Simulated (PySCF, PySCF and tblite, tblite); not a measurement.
# C₆H₁₃N: a scan of pyramidal angle, part 4 of 4

PySCF and tblite. Atoms count from 0. Earlier steps stand in the parts before.

### 17 Couplings, coordinate held at -26.5: B3LYP/pcJ-1+6-31G*

The job: settings as JSON, then the geometry in Å.

```
{"job": {"kind": "j", "xc": "B3LYP", "basis": {"default": "6-31G*", "H": "pcJ-1", "N": "pcJ-1"}, "nuclei": ["H", "N"], "every": 2, "pop": false}, "charge": 0, "multiplicity": 1}
C     -1.938997    -0.897908     1.021122
C     -1.378238    -0.204666    -0.222979
C     -2.300321     0.936708    -0.655662
C     -0.004945     0.324467     0.064975
C      1.103001    -0.088568    -0.525669
C      2.475287     0.436553    -0.231940
N      3.360191    -0.666751     0.071049
H     -2.011069    -0.193288     1.847237
H     -2.931563    -1.294806     0.819639
H     -1.292318    -1.719041     1.322380
H     -1.313274    -0.936573    -1.034884
H     -1.903716     1.430961    -1.539816
H     -3.293141     0.556092    -0.886070
H     -2.389703     1.673045     0.140778
H      0.037594     1.106048     0.814291
H      1.073988    -0.875989    -1.266443
H      2.416258     1.194771     0.571243
H      2.870181     0.929240    -1.127991
H      3.056622    -1.250662     0.834416
H      4.339809    -0.436931     0.115504
```

The program printed:

```text
coarse grid: 15640 points
cycle   1  E = -291.1728990985  dE =  5.825e-01  |g| = 5.725e-01  |ddm| = 3.495e+00
cycle   2  E = -291.1435596909  dE =  2.934e-02  |g| = 6.834e-01  |ddm| = 1.128e+00
cycle   3  E = -291.2586871960  dE = -1.151e-01  |g| = 5.706e-02  |ddm| = 6.141e-01
cycle   4  E = -291.2591411545  dE = -4.540e-04  |g| = 3.200e-02  |ddm| = 7.007e-02
cycle   5  E = -291.2593651012  dE = -2.239e-04  |g| = 7.174e-03  |ddm| = 2.929e-02
cycle   6  E = -291.2593741595  dE = -9.058e-06  |g| = 3.765e-03  |ddm| = 8.421e-03
cycle   7  E = -291.2593777413  dE = -3.582e-06  |g| = 4.231e-04  |ddm| = 3.585e-03
final grid: 148080 points
cycle   8  E = -291.2173032195  dE = -5.314e-05  |g| = 7.998e-03  |ddm| = 2.481e-02
cycle   9  E = -291.2172963546  dE =  6.865e-06  |g| = 9.560e-03  |ddm| = 1.557e-02
cycle  10  E = -291.2173198690  dE = -2.351e-05  |g| = 8.755e-04  |ddm| = 8.746e-03
cycle  11  E = -291.2173200163  dE = -1.473e-07  |g| = 4.219e-04  |ddm| = 1.104e-03
cycle  12  E = -291.2173200586  dE = -4.233e-08  |g| = 1.173e-04  |ddm| = 4.036e-04
cycle  13  E = -291.2173200618  dE = -3.195e-09  |g| = 2.337e-05  |ddm| = 1.162e-04
cycle  14  E = -291.2173200620  dE = -1.230e-10  |g| = 5.174e-06  |ddm| = 2.459e-05
converged SCF energy = -291.2173200620

Indirect spin-spin couplings (Hz)
  i      j    bonds     total        FC       PSO       DSO        SD
  6 N    8 H    6     -0.449    -0.468    -0.046     0.062     0.003
  6 N   14 H    4      1.320     1.259    -0.037     0.073     0.024
  6 N   15 H    3     -1.817    -1.848     0.041    -0.019     0.010
  6 N   16 H    2      1.246     1.202    -0.119     0.137     0.026
  6 N   17 H    2     -0.079    -0.009    -0.161     0.086     0.005
  6 N   18 H    1    -79.618   -76.204    -2.831    -0.273    -0.311
  6 N   19 H    1    -79.110   -75.610    -2.918    -0.257    -0.324
  7 H    8 H    2    -13.586   -13.107     2.072    -2.550         -
  7 H    9 H    2    -13.532   -13.053     2.049    -2.528         -
  7 H   10 H    3     12.732    13.624     1.877    -2.769         -
  7 H   11 H    4     -0.665    -0.193     1.109    -1.581         -
  7 H   12 H    4     -0.422    -0.240     0.423    -0.605         -
  7 H   13 H    4      0.170    -0.234    -0.902     1.307         -
  7 H   14 H    4      0.199    -0.217    -0.827     1.242         -
  7 H   15 H    5     -0.291     0.064     0.751    -1.106         -
  7 H   17 H    6     -0.336    -0.096     0.535    -0.775         -
  8 H    9 H    2    -13.424   -12.915     2.111    -2.619         -
  8 H   10 H    3      3.407     3.463     0.261    -0.318         -
  8 H   11 H    4     -0.422     0.052     1.091    -1.565         -
  8 H   12 H    4      0.181    -0.187    -0.880     1.248         -
  8 H   13 H    4     -0.415    -0.244     0.395    -0.566         -
  8 H   14 H    4     -0.484    -0.034     1.091    -1.541         -
  8 H   15 H    5     -0.672    -0.441     0.535    -0.767         -
  8 H   16 H    6     -0.224     0.021     0.564    -0.809         -
  8 H   17 H    6      0.191     0.462     0.634    -0.906         -
  8 H   18 H    7     -0.174    -0.023     0.207    -0.358         -
  9 H   10 H    3      3.669     3.704     0.228    -0.263         -
  9 H   11 H    4      2.733     3.239     1.305    -1.811         -
  9 H   12 H    4     -0.426     0.045     1.080    -1.551         -
  9 H   13 H    4     -0.642    -0.166     1.108    -1.584         -
  9 H   14 H    4     -0.310    -0.159     0.389    -0.540         -
  9 H   17 H    6     -0.303    -0.068     0.522    -0.756         -
 10 H   11 H    3      3.502     3.554     0.255    -0.307         -
 10 H   12 H    3      3.504     3.555     0.252    -0.303         -
 10 H   13 H    3     12.680    13.574     1.880    -2.773         -
 10 H   14 H    3      8.976     9.938     1.772    -2.734         -
 10 H   16 H    5     -0.284     0.056     0.678    -1.018         -
 11 H   12 H    2    -13.454   -12.940     2.125    -2.639         -
 11 H   13 H    2    -13.552   -13.073     2.061    -2.539         -
 11 H   14 H    4     -0.222    -0.142     0.251    -0.330         -
 12 H   13 H    2    -13.552   -13.073     2.077    -2.556         -
 12 H   14 H    4     -0.400     0.047     1.094    -1.542         -
 12 H   15 H    5     -0.648    -0.410     0.556    -0.794         -
 12 H   17 H    6      0.651     0.878     0.499    -0.726         -
 12 H   18 H    7     -0.178     0.001     0.416    -0.595         -
 12 H   19 H    7     -0.174    -0.005     0.639    -0.808         -
 13 H   14 H    4      0.241    -0.217    -0.916     1.375         -
 13 H   15 H    5     -0.276     0.093     0.784    -1.153         -
 13 H   17 H    6     -0.219    -0.065     0.300    -0.454         -
 14 H   15 H    3     14.053    15.611     1.540    -3.099         -
 14 H   17 H    4     -3.004    -2.672     0.572    -0.903         -
 14 H   19 H    5     -0.451    -0.263     0.962    -1.151         -
 15 H   16 H    3      9.167    10.153     1.820    -2.806         -
 15 H   17 H    3      3.744     3.897     0.438    -0.591         -
 15 H   18 H    4     -0.157    -0.136     0.283    -0.304         -
 15 H   19 H    4     -0.229    -0.090     1.757    -1.896         -
 16 H   17 H    2    -11.975   -11.500     1.625    -2.100         -
 16 H   18 H    3      1.218     1.469     1.004    -1.255         -
 16 H   19 H    3     -0.151     0.129     1.128    -1.409         -
 17 H   18 H    3     16.036    16.500     3.339    -3.802         -
 17 H   19 H    3      3.717     3.761     0.625    -0.669         -
 18 H   19 H    2     -0.569    -1.586     6.356    -5.339         -
```

Wall time 87 s (1 thread of Arm Neoverse N1, shared host); peak memory 1.1 GiB.

In short: HOMO -6.04 eV, LUMO 0.59 eV; dipole 0.88 D.

### 18 Couplings, coordinate held at 26.7: B3LYP/pcJ-1+6-31G*

The job: settings as JSON, then the geometry in Å.

```
{"job": {"kind": "j", "xc": "B3LYP", "basis": {"default": "6-31G*", "H": "pcJ-1", "N": "pcJ-1"}, "nuclei": ["H", "N"], "every": 2, "pop": false}, "charge": 0, "multiplicity": 1}
C     -1.891099    -0.933586     1.003951
C     -1.335945    -0.212724    -0.226610
C     -2.281161     0.909456    -0.660540
C      0.022074     0.343385     0.082569
C      1.135074     0.026328    -0.556658
C      2.506032     0.534893    -0.197590
N      3.389907    -0.495931     0.302545
H     -1.994897    -0.239631     1.835786
H     -2.868004    -1.360393     0.787289
H     -1.222095    -1.736476     1.306348
H     -1.246780    -0.932993    -1.047180
H     -1.888262     1.416903    -1.538847
H     -3.262432     0.506183    -0.902307
H     -2.395953     1.640635     0.137059
H      0.053102     1.057696     0.896040
H      1.109061    -0.693801    -1.365949
H      2.428153     1.308201     0.570798
H      2.981442     0.971738    -1.081939
H      3.122427    -0.887400     1.191762
H      3.656265    -1.196136    -0.371500
```

The program printed:

```text
coarse grid: 15640 points
cycle   1  E = -291.1719164754  dE =  5.772e-01  |g| = 5.714e-01  |ddm| = 3.490e+00
cycle   2  E = -291.1458144050  dE =  2.610e-02  |g| = 6.730e-01  |ddm| = 1.174e+00
cycle   3  E = -291.2575723522  dE = -1.118e-01  |g| = 6.468e-02  |ddm| = 6.290e-01
cycle   4  E = -291.2581692035  dE = -5.969e-04  |g| = 3.697e-02  |ddm| = 8.132e-02
cycle   5  E = -291.2584777007  dE = -3.085e-04  |g| = 9.921e-03  |ddm| = 3.605e-02
cycle   6  E = -291.2584978604  dE = -2.016e-05  |g| = 4.074e-03  |ddm| = 1.103e-02
cycle   7  E = -291.2585019918  dE = -4.131e-06  |g| = 4.117e-04  |ddm| = 3.968e-03
final grid: 148080 points
cycle   8  E = -291.2172684079  dE = -5.532e-05  |g| = 8.066e-03  |ddm| = 2.712e-02
cycle   9  E = -291.2172619461  dE =  6.462e-06  |g| = 9.518e-03  |ddm| = 1.586e-02
cycle  10  E = -291.2172853648  dE = -2.342e-05  |g| = 9.038e-04  |ddm| = 8.842e-03
cycle  11  E = -291.2172855254  dE = -1.606e-07  |g| = 4.325e-04  |ddm| = 1.160e-03
cycle  12  E = -291.2172855706  dE = -4.525e-08  |g| = 1.090e-04  |ddm| = 4.057e-04
cycle  13  E = -291.2172855734  dE = -2.756e-09  |g| = 2.508e-05  |ddm| = 1.104e-04
cycle  14  E = -291.2172855735  dE = -1.430e-10  |g| = 5.993e-06  |ddm| = 2.692e-05
converged SCF energy = -291.2172855735

Indirect spin-spin couplings (Hz)
  i      j    bonds     total        FC       PSO       DSO        SD
  6 N   14 H    4      0.474     0.364    -0.004     0.055     0.059
  6 N   15 H    3     -0.589    -0.633     0.018     0.040    -0.014
  6 N   16 H    2     -2.170    -2.106    -0.149     0.084     0.000
  6 N   17 H    2     -1.846    -1.776    -0.166     0.089     0.007
  6 N   18 H    1    -79.998   -76.572    -2.825    -0.267    -0.334
  6 N   19 H    1    -79.813   -76.278    -2.920    -0.265    -0.350
  7 H    8 H    2    -13.562   -13.082     2.073    -2.553         -
  7 H    9 H    2    -13.571   -13.096     2.046    -2.521         -
  7 H   10 H    3     12.682    13.575     1.874    -2.767         -
  7 H   11 H    4     -0.665    -0.191     1.108    -1.582         -
  7 H   12 H    4     -0.422    -0.243     0.413    -0.592         -
  7 H   13 H    4      0.164    -0.234    -0.889     1.288         -
  7 H   14 H    4      0.230    -0.214    -0.889     1.334         -
  7 H   15 H    5     -0.288     0.078     0.772    -1.138         -
  7 H   17 H    6     -0.293    -0.047     0.551    -0.797         -
  8 H    9 H    2    -13.474   -12.965     2.109    -2.618         -
  8 H   10 H    3      3.435     3.487     0.251    -0.304         -
  8 H   11 H    4     -0.429     0.044     1.087    -1.560         -
  8 H   12 H    4      0.180    -0.185    -0.872     1.236         -
  8 H   13 H    4     -0.416    -0.239     0.410    -0.588         -
  8 H   14 H    4     -0.416     0.033     1.091    -1.540         -
  8 H   15 H    5     -0.660    -0.424     0.547    -0.783         -
  8 H   16 H    6     -0.226     0.020     0.567    -0.813         -
  8 H   18 H    7     -0.211    -0.053     0.237    -0.396         -
  8 H   19 H    7     -0.216    -0.051     0.428    -0.592         -
  9 H   10 H    3      3.595     3.639     0.233    -0.277         -
  9 H   11 H    4      2.698     3.204     1.302    -1.808         -
  9 H   12 H    4     -0.434     0.038     1.081    -1.553         -
  9 H   13 H    4     -0.661    -0.186     1.107    -1.581         -
  9 H   14 H    4     -0.250    -0.146     0.294    -0.398         -
  9 H   17 H    6     -0.276    -0.045     0.517    -0.748         -
 10 H   11 H    3      3.602     3.643     0.242    -0.283         -
 10 H   12 H    3      3.517     3.565     0.247    -0.295         -
 10 H   13 H    3     12.759    13.652     1.878    -2.771         -
 10 H   14 H    3      8.930     9.894     1.769    -2.733         -
 10 H   16 H    5     -0.315     0.026     0.679    -1.019         -
 10 H   17 H    5     -0.175     0.019     0.426    -0.619         -
 11 H   12 H    2    -13.423   -12.910     2.122    -2.635         -
 11 H   13 H    2    -13.638   -13.159     2.058    -2.537         -
 11 H   14 H    4     -0.283    -0.157     0.342    -0.468         -
 12 H   13 H    2    -13.560   -13.079     2.078    -2.559         -
 12 H   14 H    4     -0.477    -0.027     1.091    -1.540         -
 12 H   15 H    5     -0.651    -0.418     0.542    -0.775         -
 12 H   16 H    6     -0.188     0.051     0.550    -0.789         -
 12 H   17 H    6      0.499     0.730     0.517    -0.747         -
 12 H   18 H    7     -0.197    -0.014     0.429    -0.612         -
 12 H   19 H    7     -0.191    -0.018     0.467    -0.640         -
 13 H   14 H    4      0.207    -0.216    -0.843     1.265         -
 13 H   15 H    5     -0.289     0.073     0.765    -1.126         -
 13 H   17 H    6     -0.208    -0.040     0.337    -0.505         -
 13 H   19 H    7     -0.165     0.005     0.528    -0.698         -
 14 H   15 H    3     13.587    15.156     1.529    -3.098         -
 14 H   17 H    4     -1.905    -1.515     0.713    -1.103         -
 15 H   16 H    3      9.798    10.794     1.802    -2.799         -
 15 H   17 H    3      4.180     4.256     0.329    -0.406         -
 15 H   18 H    4     -0.371    -0.156     0.833    -1.048         -
 16 H   17 H    2    -14.866   -14.312     1.664    -2.219         -
 16 H   18 H    3      3.423     3.479     0.626    -0.682         -
 16 H   19 H    3     15.347    15.818     3.285    -3.755         -
 17 H   18 H    3     15.611    16.080     3.320    -3.788         -
 17 H   19 H    3      3.332     3.379     0.687    -0.734         -
 18 H   19 H    2     -0.412    -1.464     6.326    -5.274         -
```

Run time: 89 s. Hardware: 1 thread of Arm Neoverse N1, shared host; peak memory 1.1 GiB.

Key values: HOMO -5.95 eV, LUMO 0.66 eV; dipole 1.07 D.

### 19 The scan in numbers

The job: settings as JSON, then the geometry in Å.

```
{"job": {"smiles": "CC(C)/C=C/CN", "charge": 0, "mult": 1, "motion": "pyramidal angle", "what": "nitrogen", "atoms": [6], "drives": [{"terms": [["t", [19, 5, 18, 6], 0.3333333333333333], ["t", [5, 18, 19, 6], 0.3333333333333333], ["t", [18, 19, 5, 6], 0.3333333333333333]], "values": [-1.3, -1, -0.7, -0.35, 0, 0.35, 0.7, 1, 1.3], "scaled": true}], "study": "scan", "seed": 801, "jobs": [{"kind": "nmr", "xc": "PBE0", "basis": "pcSseg-1", "every": 1}, {"kind": "j", "xc": "B3LYP", "basis": {"default": "6-31G*", "H": "pcJ-1", "N": "pcJ-1"}, "nuclei": ["H", "N"], "every": 2}], "xc": "PBE0", "basis": "pcSseg-1", "kind": "scan"}, "charge": 0, "multiplicity": 1}
C     -1.887101    -0.940782     1.004334
C     -1.324578    -0.221992    -0.223920
C     -2.263221     0.905438    -0.658327
C      0.031333     0.336726     0.087977
C      1.149137     0.017529    -0.542115
C      2.509576     0.551555    -0.192070
N      3.423873    -0.468440     0.311765
H     -1.989379    -0.246204     1.835582
H     -2.866023    -1.360680     0.783674
H     -1.225081    -1.748205     1.310022
H     -1.234715    -0.942105    -1.044432
H     -1.865979     1.413522    -1.534253
H     -3.246141     0.508928    -0.903162
H     -2.374898     1.634457     0.141624
H      0.055438     1.063392     0.890756
H      1.132118    -0.713364    -1.342699
H      2.424483     1.326442     0.573894
H      2.975781     0.992803    -1.079436
H      3.032841    -0.895733     1.145744
H      3.537388    -1.202611    -0.380602
```

The program printed:

```text
coordinate    xTB      DFT (kcal/mol)
   -43.90    3.181    1.758
   -36.00    1.216    0.285
   -26.50    2.376    1.308
   -13.80    5.246    3.541
     0.30    6.535    5.077
    13.90    4.530    3.854
    26.70    1.372    1.372
    36.20    0.000    0.000
    44.00    1.807    1.109
```

Shieldings (ppm) of atoms that vary much, hydrogens weighed ten times:

| coordinate (°) | DFT energy (kcal/mol) | N6 | H16 | C3 | H15 | C5 |
| --- | --- | --- | --- | --- | --- | --- |
| -43.9 | 1.76 | 225.3 | 28.35 | 40.2 | 25.68 | 133.7 |
| -36.0 | 0.28 | 229.1 | 28.18 | 40.2 | 25.69 | 135.0 |
| -26.5 | 1.31 | 237.5 | 28.00 | 40.2 | 25.71 | 135.9 |
| -13.8 | 3.54 | 247.9 | 27.88 | 40.8 | 25.78 | 136.5 |
| 0.3 | 5.08 | 251.3 | 28.26 | 44.3 | 25.95 | 137.3 |
| 13.9 | 3.85 | 244.2 | 28.44 | 43.6 | 25.98 | 136.7 |
| 26.7 | 1.37 | 231.2 | 28.57 | 42.5 | 25.99 | 136.3 |
| 36.2 | 0.00 | 220.7 | 28.66 | 41.4 | 26.03 | 135.6 |
| 44.0 | 1.11 | 214.3 | 28.74 | 40.2 | 26.06 | 134.7 |

Couplings (Hz) that vary most:

| coordinate (°) | N6–H19 | N6–H18 | H18–H19 | H16–H19 | H17–H19 | N6–H17 |
| --- | --- | --- | --- | --- | --- | --- |
| -43.9 | -52.8 | -53.3 | -15.6 | 3.5 | 2.3 | -2.4 |
| -26.5 | -79.1 | -79.6 | -0.6 | -0.2 | 3.7 | -0.1 |
| 0.3 | -101.8 | -100.5 | 11.1 | 7.5 | 8.0 | 1.5 |
| 26.7 | -79.8 | -80.0 | -0.4 | 15.3 | 3.3 | -1.8 |
| 44.0 | -53.5 | -53.7 | -15.5 | 15.6 | 2.6 | -3.6 |

### 20 Results

The summary covers parts 1 to 4.

| quantity | value |
| --- | --- |
| energy range along the scan | DFT 5.08, xTB 6.54 kcal/mol |
| range of σ(N6) | 214.3 to 251.3 ppm |

In words: The coupling N6–H19 swings from -101.8 to -52.8 Hz along the coordinate. The DFT energy changes by 5.08 kcal/mol over the points computed, against kT of 0.59 kcal/mol at 298 K.
